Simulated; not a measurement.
# HfB2S3: one candidate of a structure search

Aim: relax a trial structure of HfB2S3 and see where it ends.

Computed with an electronic-structure code (DFT PBE, scalar-relativistic, plane waves, PAW, unless a step's input says otherwise).

## 1. The system as given

The structure is hexagonal, space group P-6m2 (No. 187). The conventional cell has a = 3.139 Å, b = 3.139 Å, c = 10.166 Å, α = 90.00°, β = 90.00°, γ = 120.00°. Hf (site symmetry -6m2) has 2 S at 2.50 Å as nearest neighbours. Around B (site symmetry 3m) lie 1 B at 1.31 Å. S (site symmetry -6m2) is surrounded by 6 B at 1.93 Å. S (site symmetry 3m) has 1 B at 1.93 Å and 1 Hf at 2.50 Å as nearest neighbours.

Coordinates:

```cif
data_structure
_symmetry_space_group_name_H-M 'P-6m2'
_symmetry_Int_Tables_number 187
_cell_length_a 3.1388
_cell_length_b 3.1388
_cell_length_c 10.1662
_cell_angle_alpha 90.000
_cell_angle_beta 90.000
_cell_angle_gamma 120.000
_cell_volume 86.74
loop_
_atom_site_label
_atom_site_type_symbol
_atom_site_symmetry_multiplicity
_atom_site_Wyckoff_symbol
_atom_site_fract_x
_atom_site_fract_y
_atom_site_fract_z
_atom_site_occupancy
Hf1 Hf 1 b 0.00000 0.00000 0.50000 1
B1 B 2 g 0.00000 0.00000 0.06445 1
S1 S 1 e 0.66667 0.33333 0.00000 1
S2 S 2 g 0.00000 0.00000 0.25399 1
```

A structure generator made this guess: close-packed anion layers stacked ABB|A, with sites between them filled layer by layer (P-6m2, No. 187). Its size is a rough estimate.

## 2. A first look at the guess

input.yaml

```yaml
crystal:
  lattice:
    - [3.1387789, 0.0, 0.0]
    - [-1.56938945, 2.71826226, 0.0]
    - [0.0, 0.0, 10.16624773]
  atoms:
    - { symbol: Hf, position: [0.33333333, 0.66666667, 0.5] }
    - { symbol: B, position: [0.33333333, 0.66666667, 0.06444524] }
    - { symbol: B, position: [0.33333333, 0.66666667, 0.93555476] }
    - { symbol: S, position: [0.0, 0.0, 0.0] }
    - { symbol: S, position: [0.33333333, 0.66666667, 0.25399127] }
    - { symbol: S, position: [0.33333333, 0.66666667, 0.74600873] }
basis:
  ecutwfc: 420
kpoints:
  mp_grid: { grid: [6, 6, 2] }
hamiltonian:
  xc: pbe
scf:
  occupations: { method: gaussian, width: 0.1 }
  lower_state_search: "off"
output:
  forces: true
  stress: true
  eigenvalues: true
```

Command:

```console
dft run input.yaml --threads 1 --pin off --max-ram 2048MiB --backend cpu --events-out ev --progress --plain --runs-dir out
```

The program printed, cut to the lines that bear on the results:

```text
[...]
SCF converged after 10 iterations
Free energy (F): -18731.999514 eV
[...]
E sigma→0 (E₀):  -18731.987731 eV
Entropy (-TS):   -0.023565 eV (-3.927 meV/atom)
Fermi energy:    11.964830 eV
[...]
--- Forces (eV/Å), atoms counted from 1 ---
  atom   1  Hf    -0.00000000    -0.00000000     0.00000000
  atom   2  B      0.00000000    -0.00000000    16.09458309
  atom   3  B      0.00000000    -0.00000000   -16.09458309
  atom   4  S      0.00000000     0.00000000     0.00000000
  atom   5  S      0.00000000    -0.00000000    -1.03477357
  atom   6  S      0.00000000    -0.00000000     1.03477357
[...]
--- Stress (GPa, compression-positive) ---
       32.672806       0.000000       0.000000
        0.000000      32.672806       0.000000
        0.000000       0.000000      12.438817
  P = ⅓ Tr σ = 25.9281 GPa (259.281 kbar)
--- Band table (eV; the first three rows and the last of 14) ---
[...]
```

It took 4.1 s on 1 thread of Intel Xeon Platinum 8488C (Sapphire Rapids), shared host; peak memory 0.35 GiB.

The probe gives pressure 25.9 GPa, largest force 16.09 eV/Å, gap on this mesh none (metal). A guess like this is first relaxed loosely on the coarse mesh.

[end of part 1 of 3]
